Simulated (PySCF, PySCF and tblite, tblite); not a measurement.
# C8H9Br: a path driven as a shift of bonds, and NMR exchange, part 2 of 2

PySCF and tblite. Atoms count from 0. Earlier steps stand in the parts before.

## 9. Shieldings, saddle of leg 1: PBE0/pcSseg-1 in water

The job: settings as JSON, then the geometry in Å.

```
{"job": {"kind": "nmr", "xc": "PBE0", "basis": "pcSseg-1", "solvent": "water", "pop": false}, "charge": 0, "multiplicity": 1}
C     -2.361426     0.271146     0.506403
C     -1.000328     0.302397    -0.090244
C     -0.147174     1.315396    -0.181484
Br    -0.414687     3.075207     0.474880
C      1.171079     0.966353    -0.784851
C      2.050971     0.273208     0.077180
C      1.662594    -0.918841     0.665609
C      0.542422    -1.586764     0.201567
C     -0.383945    -0.941670    -0.650663
H     -2.382245    -0.396198     1.368147
H     -3.083167    -0.099515    -0.221497
H     -2.660862     1.266072     0.827384
H      1.607596     1.729480    -1.423813
H      3.090062     0.565060     0.138753
H      2.350805    -1.432621     1.320337
H      0.487272    -2.657201     0.345441
H      0.536929    -0.149428    -1.368946
H     -1.065896    -1.582081    -1.204202
```

What it wrote:

```text
coarse grid: 71024 points
cycle   1  E = -2883.2999356253  dE =  2.885e-01  |g| = 7.674e-01  |ddm| = 4.194e+00
cycle   2  E = -2883.2974017510  dE =  2.534e-03  |g| = 5.300e-01  |ddm| = 7.488e-01
cycle   3  E = -2883.3346310716  dE = -3.723e-02  |g| = 1.992e-01  |ddm| = 5.764e-01
cycle   4  E = -2883.3432340084  dE = -8.603e-03  |g| = 7.637e-02  |ddm| = 2.288e-01
cycle   5  E = -2883.3446013822  dE = -1.367e-03  |g| = 1.154e-02  |ddm| = 7.266e-02
cycle   6  E = -2883.3446348314  dE = -3.345e-05  |g| = 3.660e-03  |ddm| = 1.633e-02
cycle   7  E = -2883.3446380765  dE = -3.245e-06  |g| = 9.663e-04  |ddm| = 4.018e-03
final grid: 151088 points
cycle   8  E = -2883.3446890074  dE =  4.988e-08  |g| = 1.318e-03  |ddm| = 3.829e-03
cycle   9  E = -2883.3446884698  dE =  5.376e-07  |g| = 1.963e-03  |ddm| = 2.928e-03
cycle  10  E = -2883.3446894463  dE = -9.765e-07  |g| = 1.387e-04  |ddm| = 1.742e-03
cycle  11  E = -2883.3446894512  dE = -4.897e-09  |g| = 2.342e-05  |ddm| = 1.504e-04
cycle  12  E = -2883.3446894513  dE = -1.069e-10  |g| = 1.361e-05  |ddm| = 3.556e-05
converged SCF energy = -2883.3446894513

GIAO shielding tensors (ppm)
atom      isotropic    diamagn.    paramagn.     s11        s22        s33       span
  0 C      168.426     243.851     -75.425    154.477    162.058    188.743     34.266
  1 C       41.746     260.308    -218.562    -43.610     47.254    121.594    165.204
  2 C       61.645     254.632    -192.987      3.436     69.136    112.364    108.929
  3 Br    2192.281    3122.720    -930.439   1665.937   2006.463   2904.443   1238.506
  4 C       76.354     252.200    -175.846     19.076     58.820    151.166    132.090
  5 C       35.904     253.074    -217.171    -61.732      1.093    168.351    230.083
  6 C       46.203     251.965    -205.762    -69.407     40.485    167.532    236.939
  7 C       36.494     253.294    -216.800    -59.487      1.257    167.711    227.198
  8 C       74.444     252.033    -177.588     19.091     54.595    149.647    130.556
  9 H       29.986      27.929       2.056     24.255     28.546     37.156     12.901
 10 H       29.582      27.213       2.368     25.525     26.848     36.373     10.848
 11 H       29.628      28.494       1.134     23.373     31.770     33.742     10.370
 12 H       25.340      31.187      -5.847     22.721     24.807     28.491      5.770
 13 H       24.004      29.588      -5.584     20.251     23.768     27.992      7.741
 14 H       23.950      29.130      -5.180     20.889     24.704     26.257      5.368
 15 H       24.038      30.152      -6.115     20.265     24.309     27.540      7.275
 16 H       25.938      23.208       2.730     13.347     26.345     38.123     24.776
 17 H       25.124      31.831      -6.707     22.349     24.533     28.490      6.142
```

Wall time 37 s (1 thread of Arm Neoverse V2, shared host); peak memory 1.2 GiB.

This run: HOMO -6.70 eV, LUMO -1.20 eV; dipole 2.86 D.

## 10. Shieldings, end: PBE0/pcSseg-1 in water

The job: settings as JSON, then the geometry in Å.

```
{"job": {"kind": "nmr", "xc": "PBE0", "basis": "pcSseg-1", "solvent": "water", "pop": false}, "charge": 0, "multiplicity": 1}
C     -2.385050     0.397278     0.496170
C     -0.997910     0.161310    -0.028314
C     -0.122134     1.166764    -0.199005
Br    -0.546896     2.931838     0.396441
C      1.216592     0.991808    -0.840635
C      2.013551     0.222393     0.164572
C      1.729475    -1.058764     0.423048
C      0.588796    -1.752992    -0.104901
C     -0.625484    -1.202233    -0.317413
H     -2.347523     0.628501     1.561193
H     -3.004330    -0.485374     0.360446
H     -2.855429     1.239557    -0.009242
H      1.676989     1.949212    -1.076095
H      2.820280     0.729109     0.673266
H      2.376194    -1.629457     1.076339
H      0.690437    -2.824349    -0.221336
H      1.101869     0.405693    -1.758747
H     -1.441039    -1.856079    -0.599481
```

What it wrote:

```text
coarse grid: 71024 points
cycle   1  E = -2883.3488444137  dE =  1.929e-01  |g| = 7.802e-01  |ddm| = 4.237e+00
cycle   2  E = -2883.3374682555  dE =  1.138e-02  |g| = 5.787e-01  |ddm| = 8.312e-01
cycle   3  E = -2883.3862843459  dE = -4.882e-02  |g| = 2.243e-01  |ddm| = 6.427e-01
cycle   4  E = -2883.3981432933  dE = -1.186e-02  |g| = 7.821e-02  |ddm| = 2.530e-01
cycle   5  E = -2883.3995487398  dE = -1.405e-03  |g| = 1.016e-02  |ddm| = 7.890e-02
cycle   6  E = -2883.3995746013  dE = -2.586e-05  |g| = 3.330e-03  |ddm| = 1.521e-02
cycle   7  E = -2883.3995772053  dE = -2.604e-06  |g| = 1.083e-03  |ddm| = 3.423e-03
final grid: 151088 points
cycle   8  E = -2883.3996021490  dE =  1.682e-07  |g| = 1.486e-03  |ddm| = 3.481e-03
cycle   9  E = -2883.3996014901  dE =  6.589e-07  |g| = 2.234e-03  |ddm| = 2.805e-03
cycle  10  E = -2883.3996026807  dE = -1.191e-06  |g| = 1.473e-04  |ddm| = 1.708e-03
cycle  11  E = -2883.3996026861  dE = -5.346e-09  |g| = 2.736e-05  |ddm| = 1.462e-04
cycle  12  E = -2883.3996026862  dE = -1.423e-10  |g| = 1.271e-05  |ddm| = 3.404e-05
converged SCF energy = -2883.3996026862

GIAO shielding tensors (ppm)
atom      isotropic    diamagn.    paramagn.     s11        s22        s33       span
  0 C      162.309     244.070     -81.761    143.671    160.345    182.911     39.241
  1 C       46.872     258.987    -212.116    -51.525     42.104    150.035    201.560
  2 C       62.715     255.078    -192.364     16.174     46.340    125.630    109.456
  3 Br    2009.139    3123.157   -1114.018   1529.935   1722.970   2774.513   1244.578
  4 C      143.750     246.101    -102.350    123.946    136.636    170.669     46.723
  5 C       58.067     256.877    -198.810    -25.835     32.237    167.800    193.635
  6 C       54.374     254.412    -200.038    -55.822     58.027    160.916    216.738
  7 C       49.442     254.780    -205.338    -62.975     45.184    166.118    229.092
  8 C       47.056     253.697    -206.641    -55.664     48.900    147.931    203.595
  9 H       29.653      28.167       1.487     25.170     28.193     35.596     10.426
 10 H       29.586      28.492       1.094     24.208     28.396     36.154     11.946
 11 H       29.205      28.494       0.711     23.488     30.152     33.975     10.488
 12 H       28.048      30.420      -2.372     21.796     28.857     33.490     11.694
 13 H       25.838      30.752      -4.914     20.940     27.491     29.082      8.143
 14 H       24.969      29.657      -4.688     22.055     25.150     27.702      5.647
 15 H       24.559      29.859      -5.300     21.539     25.075     27.062      5.523
 16 H       29.787      29.596       0.192     24.927     26.490     37.945     13.019
 17 H       24.534      31.584      -7.050     21.130     24.890     27.583      6.452
```

Wall time 37 s (1 thread of Arm Neoverse V2, shared host); peak memory 1.2 GiB.

This run: HOMO -6.51 eV, LUMO -1.08 eV; dipole 1.89 D.

## 11. The path in numbers

The job: settings as JSON, then the geometry in Å.

```
{"job": {"smiles": "CC1=C(Br)C=CC=CC1", "charge": 0, "mult": 1, "motion": "shift", "what": "shift on cycloheptatriene", "atoms": [16, 8, 4], "drives": [{"terms": [["d", [16, 8], 1], ["d", [16, 4], -1]], "neg": true, "n": 14}], "study": "path", "level": {"kind": "nmr", "xc": "PBE0", "basis": "pcSseg-1", "solvent": "water"}, "fields": [60, 250, 500], "first": 2, "seed": 833, "kind": "path"}, "charge": 0, "multiplicity": 1}
C     -2.318993     0.272053     0.383272
C     -0.913393     0.267136    -0.114003
C     -0.073134     1.314771    -0.099066
Br    -0.699849     3.056896     0.439805
C      1.325115     1.293357    -0.426946
C      2.157342     0.264409    -0.161434
C      1.763436    -0.961799     0.473910
C      0.569997    -1.540666     0.304936
C     -0.401684    -1.018100    -0.705679
H     -2.488795    -0.600229     1.013396
H     -3.011579     0.212218    -0.457963
H     -2.548070     1.165946     0.957028
H      1.743959     2.224173    -0.786097
H      3.216384     0.407196    -0.330290
H      2.490728    -1.411671     1.136516
H      0.284025    -2.403498     0.888547
H      0.114269    -0.819879    -1.649788
H     -1.218517    -1.715995    -0.877798
```

What it wrote:

```text
stationary points (kcal/mol above the start)
  n  kind          group   xTB      DFT    lowest mode
  0  minimum      C1       0.00     0.00      71.8
  1  saddle       C1      30.14    34.97   -1450.7
  2  minimum      C1       0.17     0.36      70.6

GFN2-xTB energies: T/K, barrier G, reaction G (kcal/mol), k forward, k back (1/s)
 150.00    27.20     0.20   7.25e-28   1.41e-27
 200.00    27.26     0.20   6.84e-18   1.14e-17
 250.00    27.33     0.21   6.71e-12   1.03e-11
 298.15    27.41     0.22   5.04e-08   7.32e-08
 350.00    27.51     0.23   4.86e-05    6.8e-05
 400.00    27.61     0.24    0.00686    0.00932
 500.00    27.83     0.27       7.14       9.36

PBE0/pcSseg-1 + D3(BJ), IEF-PCM water energies: T/K, barrier G, reaction G (kcal/mol), k forward, k back (1/s)
 150.00    32.02     0.39   6.89e-35   2.58e-34
 200.00    32.08     0.40    3.7e-23   1.01e-22
 250.00    32.15     0.41   4.11e-16   9.34e-16
 298.15    32.23     0.42   1.48e-11   2.99e-11
 350.00    32.33     0.43   4.76e-08   8.81e-08
 400.00    32.43     0.44    1.6e-05   2.77e-05
 500.00    32.65     0.47     0.0558     0.0892
```

Barriers by level (kcal/mol; entropies in cal/(mol K)). Zero-point and thermal terms come from xTB in every row. ΔG‡ leaves symmetry out; the rate counts one path; effective ΔG‡, where given, is the barrier that would give that rate by Eyring's equation alone:

```csv
level,ΔE‡,with zero-point,ΔH‡,ΔS‡,ΔG‡ (298 K),ΔE of reaction,k at 298 K (1/s),effective ΔG‡
GFN2-xTB,30.15,27.13,26.77,-2.1,27.41,0.17,5e-08,27.41
"PBE0/pcSseg-1 + D3(BJ), IEF-PCM water",34.97,31.95,31.59,-2.1,32.23,0.37,1.5e-11,32.23
```

Sites that the driver pairs across this motion, and where their lines would merge (no couplings; faster rotations or exchange between molecules can average them sooner):

```csv
nucleus,sites: shielding (ppm),proton frequency (MHz),spread (Hz),coalescence (K),lines at 298 K
¹³C,C8: 149.5; C8 (end): 47.1,500,12882,above 800,–
¹³C,C4: 48.2; C4 (end): 143.8,500,12021,above 800,–
¹H,H17: 28.26; H17 (end): 24.54,500,1862,743,–
¹H,H12: 24.65; H12 (end): 28.05,500,1697,740,–
¹³C,C5: 50.0; C5 (end): 58.1,500,1020,723,–
¹³C,C7: 56.9; C7 (end): 49.4,500,936,720,–
¹³C,C2: 55.8; C2 (end): 62.7,500,869,718,–
¹H,H15: 25.89; H15 (end): 24.56,500,665,710,–
```

Rows that set an atom against itself at the end compare its shielding in the two forms.

## 12. Nudged elastic band, band settings drawn wide

The job: settings as JSON, then the geometry in Å.

```
{"job": {"images": 13, "spring": 0.05, "start": "scan", "climb": true, "fmax": 0.1, "method": "GFN2-xTB", "steps": 200, "xc": "GFN2-xTB", "basis": "xTB", "kind": "neb"}, "charge": 0, "multiplicity": 1}
C     -2.326997     0.270926     0.370594
C     -0.918775     0.267481    -0.119196
C     -0.079228     1.315595    -0.099845
Br    -0.709258     3.057366     0.435928
C      1.320908     1.294747    -0.419933
C      2.152035     0.266220    -0.149444
C      1.755487    -0.959948     0.484460
C      0.563296    -1.539596     0.309559
C     -0.402938    -1.017998    -0.706727
H     -2.498211    -0.601042     1.000735
H     -3.015363     0.208816    -0.473928
H     -2.560593     1.164956     0.942241
H      1.741407     2.225581    -0.777268
H      3.211925     0.409531    -0.312535
H      2.479765    -1.409165     1.150799
H      0.274759    -2.402592     0.891669
H      0.118701    -0.820370    -1.647772
H     -1.218529    -1.716295    -0.883030
```

What it wrote:

```text
image   E - E0 / eV
  0       0.0000
  1       0.0090
  2       0.0709
  3       0.1901
  4       0.5949
  5       1.3120
  6       0.3820
  7       0.1552
  8       0.0569
  9       0.0177
 10       0.0122
 11       0.0096
 12       0.0073
```

The highest point is number 5, 30.3 kcal/mol above the first.

## 13. Outcome

The summary covers parts 1 to 2.

| quantity | value |
| --- | --- |
| barrier (PBE0/pcSseg-1 + D3(BJ), IEF-PCM water) | ΔE‡ 35.0, ΔG‡(298 K) 32.2 kcal/mol |
| barrier (GFN2-xTB) | ΔE‡ 30.1 kcal/mol |
| rate at 298 K | 1.5e-11 s⁻¹ |
| end of the path | 0.4 kcal/mol from the start |

In words: The barrier is 35.0 kcal/mol at the DFT level (xTB: 30.1); with thermal terms and the count of paths the DFT value gives a rate of 1.5e-11 s⁻¹ at 298 K. An error of 1.4 kcal/mol changes that rate tenfold. The moving atom is hydrogen and the barrier is narrow, so tunnelling, which is left out, should speed the exchange.
